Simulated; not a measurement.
# VBiS3: one candidate structure

Aim: relax VBiS3 from this start, tetragonal perovskite type (P4mm, No. 99), and see where it ends.

Computed with an electronic-structure code (DFT PBE, scalar-relativistic, plane waves, PAW, unless a step's input says otherwise).

### 1 The structure to begin with

Symmetry: P4mm, No. 99, tetragonal system. The conventional cell has a = 4.492 Å, b = 4.492 Å, c = 4.549 Å, α = 90.00°, β = 90.00°, γ = 90.00°. V (site symmetry 4mm) has 12 S at 3.15 to 3.25 Å in its first shell of neighbours. Bi (site symmetry 4mm) has 6 S at 2.09 to 2.46 Å in its first shell of neighbours. S (site symmetry 4mm) has 2 Bi at 2.09 to 2.46 Å in its first shell of neighbours. Around S (site symmetry 2mm) lie 2 Bi at 2.25 Å and 4 V at 3.15 to 3.25 Å.

As a file:

```
V Bi S
1.0
     4.49226    0.00000    0.00000
     0.00000    4.49226    0.00000
     0.00000    0.00000    4.54855
V Bi S
1 1 3
Direct
  0.00000 0.00000 0.00000
  0.50000 0.50000 0.51500
  0.50000 0.50000 0.97500
  0.00000 0.50000 0.48500
  0.50000 0.00000 0.48500
```

### 2 Probe: one point at the start

Contents of input.yaml:

```yaml
crystal:
  lattice:
    - [4.4922593748, 0.0, 0.0]
    - [0.0, 4.4922593748, 0.0]
    - [0.0, 0.0, 4.5485533519]
  atoms:
    - { symbol: V, position: [0.0, 0.0, 0.0], spin: 2.0 }
    - { symbol: Bi, position: [0.5, 0.5, 0.515] }
    - { symbol: S, position: [0.5, 0.5, 0.975] }
    - { symbol: S, position: [0.0, 0.5, 0.485] }
    - { symbol: S, position: [0.5, 0.0, 0.485] }
basis:
  ecutwfc: 420
kpoints:
  mp_grid: { grid: [4, 4, 4] }
hamiltonian:
  xc: pbe
scf:
  occupations: { method: gaussian, width: 0.1 }
  lower_state_search: "off"
output:
  forces: true
  stress: true
  eigenvalues: true
  populations: true
magnetization:
  spin_polarized: true
```

Started as:

```bash
$ dft run input.yaml --threads 1 --pin off --max-ram 2560MiB --backend cpu --events-out ev --progress --plain --runs-dir out
```

Standard output, shortened:

```text
Warning: RAYON_NUM_THREADS=1 ignored (pool sized by the plan → 1); use --threads N
[...]
Pseudopotentials: kind: paw
Pseudopotential: V, paw, valence charge 13, recommended cutoff 420 eV (normal), V.paw
Pseudopotential: Bi, paw, valence charge 15, recommended cutoff 420 eV (normal), Bi.paw
Pseudopotential: S, paw, valence charge 6, recommended cutoff 420 eV (normal), S.paw
Functional definition: PBE
[...]
Crystal: 5 atoms, lattice volume = 91.792 Å³
Basis set: ecut = 420 eV, 1799 PW (Γ), exchange–correlation on 64×64×64 points (8 copies of the dense FFT grid, shifted against one another)
Bands: 29, of which v1, the nominal top of the filled ones, is band 23 counted from 1 (22 counted from 0)
Symmetry: 8 space group operations
[...]
  atom   1  V      0.00000000     0.00000000     0.16762049
  atom   2  Bi    -0.00000000     0.00000000    -6.08916628
  atom   3  S      0.00000000     0.00000000     8.00156093
  atom   4  S     -0.00000000     0.00000000    -1.03999614
  atom   5  S     -0.00000000     0.00000000    -1.03999614
[...]
--- Stress (GPa, compression-positive) ---
       46.450732       0.000000      -0.000000
        0.000000      46.450732       0.000000
       -0.000000       0.000000      51.520540
  P = ⅓ Tr σ = 48.1407 GPa (481.407 kbar)
--- Band table (eV; the first three rows and the last of 36) ---
[...]
--- Löwdin populations: 5 sites ---
  site symbol       q [e]    m [muB]
     0      V     12.1817     3.3559
     1     Bi     13.8424     0.0124
     2      S      6.5005    -0.0860
     3      S      6.5087    -0.0962
     4      S      6.5087    -0.0962
  spilling = 0.009957 (of n_electrons = 46.000000)
```

Wall time 21 s (1 thread of Arm Neoverse V1, shared host); peak memory 0.36 GiB.

By site:

| atom | moment in the atom's sphere (μB) | Löwdin electrons |
| --- | --- | --- |
| V1 | 3.03 | 12.18 |
| Bi2 | 0.01 | 13.84 |
| S3 | -0.05 | 6.50 |
| S4 | -0.06 | 6.51 |
| S5 | -0.06 | 6.51 |

The Löwdin counts miss 0.46 of the 46 electrons, which the atomic orbitals do not span, so they are no charges.

Read-out: pressure 48.1 GPa, largest force 8.00 eV/Å, gap on this mesh none (metal). With stress or forces this large, a rough relaxation on a coarse mesh goes ahead of the careful one.

(Continued in part 2 of 4.)
